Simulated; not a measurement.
# C2H7BO2: geometry optimisation

Aim: relax C2H7BO2 at this level.

Program: an electronic-structure code. Level of theory: RKS PBE0-D4/def2-SVP. These are calculated values, not measurements.

### 1 Where the work starts

SMILES `BCOCO`, 12 atoms, charge 0, spin multiplicity 1.

Atoms are counted from 1 here; the program's logs count them from 0.

Bond lengths: B1–C2 1.548 Å, B1–H6 1.218 Å, B1–H7 1.216 Å, C2–O3 1.418 Å, C2–H8 1.131 Å, C2–H9 1.121 Å, O3–C4 1.405 Å, C4–O5 1.405 Å, C4–H10 1.115 Å, C4–H11 1.117 Å, O5–H12 0.977 Å. Angles: C2–B1–H6 117.7°, C2–B1–H7 122.0°, H6–B1–H7 120.1°, B1–C2–O3 116.2°, B1–C2–H8 100.8°, B1–C2–H9 113.1°, O3–C2–H8 110.7°, O3–C2–H9 111.6°, H8–C2–H9 102.9°, C2–O3–C4 113.5°, O3–C4–O5 113.6°, O3–C4–H10 104.8°, O3–C4–H11 111.2°, O5–C4–H10 112.6°, O5–C4–H11 105.3°, H10–C4–H11 109.3°, C4–O5–H12 106.7°.

As a file:

```xyz
12
charge 0, multiplicity 1
B    -1.22319    1.13934    1.39113
C    -0.51143   -0.01337    0.64281
O     0.77985    0.27441    0.13268
C     1.24817   -0.68709   -0.77913
O     0.50713   -0.74037   -1.97132
H    -2.26142    0.88145    1.97290
H    -0.81812    2.28505    1.34405
H    -1.24199   -0.20276   -0.19995
H    -0.52538   -0.98036    1.20895
H     2.31715   -0.42145   -0.95053
H     1.18833   -1.71561   -0.34772
H     0.61790    0.12556   -2.40977
```

### 2 Relaxation

Input file input.yaml:

```yaml
crystal:
  periodic: [false, false, false]
  atoms:
    - { symbol: B, position_ang: [-1.223187, 1.13934, 1.391127] }
    - { symbol: C, position_ang: [-0.511432, -0.013368, 0.642813] }
    - { symbol: O, position_ang: [0.779846, 0.274411, 0.132677] }
    - { symbol: C, position_ang: [1.248171, -0.687089, -0.779129] }
    - { symbol: O, position_ang: [0.507134, -0.740365, -1.971319] }
    - { symbol: H, position_ang: [-2.261424, 0.881448, 1.972901] }
    - { symbol: H, position_ang: [-0.818118, 2.285053, 1.344051] }
    - { symbol: H, position_ang: [-1.241995, -0.20276, -0.199949] }
    - { symbol: H, position_ang: [-0.525379, -0.980362, 1.208946] }
    - { symbol: H, position_ang: [2.317151, -0.421451, -0.950533] }
    - { symbol: H, position_ang: [1.188331, -1.715613, -0.347718] }
    - { symbol: H, position_ang: [0.617904, 0.125556, -2.409769] }
basis:
  gaussian: { orbitals: def2-SVP }
hamiltonian:
  xc: pbe0
  dispersion: d4
output:
  forces: true
relax:
  f_tol: 0.003
  max_steps: 120
```

Command:

```console
$ dft run input.yaml --threads 1 --pin off --max-ram 2560MiB --backend cpu --events-out ev --progress --plain --runs-dir out
```

What it wrote, cut to the lines that bear on the results:

```text
Warning: RAYON_NUM_THREADS=1 ignored (pool sized by the plan → 1); use --threads N
[...]
Functional definition: PBE0
[...]
1164 factors; integrals over basis functions are off by at most 3.6e-4 eV
[...]
mean field -6944.00816102 eV, -255.1875930998 hartree, gradient 1.1e-5 eV, S^2 0.000000; 0 other end points of the search recorded, 0 dependent functions left out
[...]
reference -6944.00818739 eV, -255.1875940689 hartree; 20, 20 occupied and 85, 85 virtual orbitals, 1164 factors
relax step   1: F+E_penalty+E_count = -6944.16016085 eV  Δ(F+E_penalty+E_count) = +0.000e0 eV  max|allowed force component| = 6.434e-1 eV/Å  Δτ_max = 0.0000 Å  (26 SCF iters, accepted)
[...]
relax step   4: F+E_penalty+E_count = -6944.18879657 eV  Δ(F+E_penalty+E_count) = -4.040e-4 eV  max|allowed force component| = 7.103e-2 eV/Å  Δτ_max = 0.0254 Å  (29 SCF iters, accepted)
[...]
relax step   7: F+E_penalty+E_count = -6944.18967544 eV  Δ(F+E_penalty+E_count) = -1.396e-4 eV  max|allowed force component| = 1.559e-2 eV/Å  Δτ_max = 0.0123 Å  (24 SCF iters, accepted)
[...]
relax step  10: F+E_penalty+E_count = -6944.19000185 eV  Δ(F+E_penalty+E_count) = -3.209e-5 eV  max|allowed force component| = 6.191e-3 eV/Å  Δτ_max = 0.0098 Å  (23 SCF iters, accepted)
[...]
relax step  12: F+E_penalty+E_count = -6944.18999756 eV  Δ(F+E_penalty+E_count) = +1.177e-5 eV  max|allowed force component| = 1.427e-2 eV/Å  Δτ_max = 0.0054 Å  (22 SCF iters, rejected (line search))
[...]
1164 factors; integrals over basis functions are off by at most 3.3e-4 eV
[...]
mean field -6944.03760042 eV, -255.1886749777 hartree, gradient 7.0e-5 eV, S^2 0.000000; 1 other end points of the search recorded, 0 dependent functions left out
[...]
reference -6944.03762668 eV, -255.1886759429 hartree; 20, 20 occupied and 85, 85 virtual orbitals, 1164 factors
Total energy: -6944.19003960 eV, -255.1942770144 hartree
Atom 0 at    -1.214608     1.135247     1.392484 Å, force    -0.002297    -0.000759    -0.002227 eV/Å
Atom 1 at    -0.532961    -0.009902     0.604408 Å, force     0.001808    -0.000306     0.001196 eV/Å
Atom 2 at     0.744578     0.286754     0.099810 Å, force    -0.000534    -0.000707    -0.000521 eV/Å
Atom 3 at     1.241478    -0.670374    -0.773959 Å, force    -0.000210    -0.000356     0.000093 eV/Å
Atom 4 at     0.520139    -0.763584    -1.958158 Å, force     0.000591     0.000482     0.001065 eV/Å
Atom 5 at    -2.271478     0.897412     1.930717 Å, force     0.000001    -0.000078     0.001121 eV/Å
Atom 6 at    -0.748337     2.247675     1.444210 Å, force     0.001224     0.001166     0.000684 eV/Å
Atom 7 at    -1.245385    -0.239950    -0.223759 Å, force    -0.000320     0.000270     0.000120 eV/Å
Atom 8 at    -0.525384    -0.946161     1.206624 Å, force    -0.000056     0.000128    -0.000775 eV/Å
Atom 9 at     2.296548    -0.390773    -0.946614 Å, force    -0.000017     0.000333    -0.000080 eV/Å
Atom 10 at     1.204859    -1.680438    -0.321920 Å, force    -0.000054    -0.000088     0.000054 eV/Å
Atom 11 at     0.607553     0.078893    -2.419744 Å, force    -0.000137    -0.000084    -0.000730 eV/Å
Dipole moment:     0.040444    -0.022648    -0.084132 e Å
```

Run time: 93 s. Hardware: 1 thread of Intel Xeon Platinum 8259CL at 2.50GHz (Skylake/Cascade Lake), shared host; peak memory 0.23 GiB.

The steps of the relaxation: (the energy doesn't fall at every step)

```tsv
step	energy from step 1 (eV)	largest force component (eV/Å)
1	0.0000	0.6434
2	-0.0247	0.2394
3	-0.0282	0.0774
4	-0.0286	0.0710
5	-0.0274	0.1722
6	-0.0294	0.0127
7	-0.0295	0.0156
8	-0.0297	0.0163
9	-0.0298	0.0134
10	-0.0298	0.0062
11	-0.0298	0.0025
12	-0.0298	0.0143
13	-0.0299	0.0023
```

Bond lengths before and after, largest changes first:

```tsv
bond	before (Å)	after (Å)	change (Å)
O3–C4	1.405	1.388	-0.017
C4–O5	1.405	1.390	-0.015
C2–H8	1.131	1.116	-0.015
C2–O3	1.418	1.405	-0.013
O5–H12	0.977	0.965	-0.012
C4–H11	1.117	1.107	-0.010
C4–H10	1.115	1.105	-0.010
B1–H7	1.216	1.207	-0.009
```

### 3 Summary of results

| quantity | value |
| --- | --- |
| energy gained | 0.0299 eV |
| root mean square move | 0.053 Å |
| dipole moment | 0.46 D |

**Reading.** Bond lengths: B1–C2 1.548 Å, B1–H6 1.210 Å, B1–H7 1.207 Å, C2–O3 1.405 Å, C2–H8 1.116 Å, C2–H9 1.113 Å, O3–C4 1.388 Å, C4–O5 1.390 Å, C4–H10 1.105 Å, C4–H11 1.107 Å, O5–H12 0.965 Å. Angles: C2–B1–H6 117.8°, C2–B1–H7 122.2°, H6–B1–H7 120.0°, B1–C2–O3 115.3°, B1–C2–H8 104.4°, B1–C2–H9 110.5°, O3–C2–H8 110.9°, O3–C2–H9 111.4°, H8–C2–H9 103.4°, C2–O3–C4 114.0°, O3–C4–O5 113.4°, O3–C4–H10 105.4°, O3–C4–H11 111.1°, O5–C4–H10 112.3°, O5–C4–H11 105.6°, H10–C4–H11 109.0°, C4–O5–H12 107.6°. No frequencies were computed here.
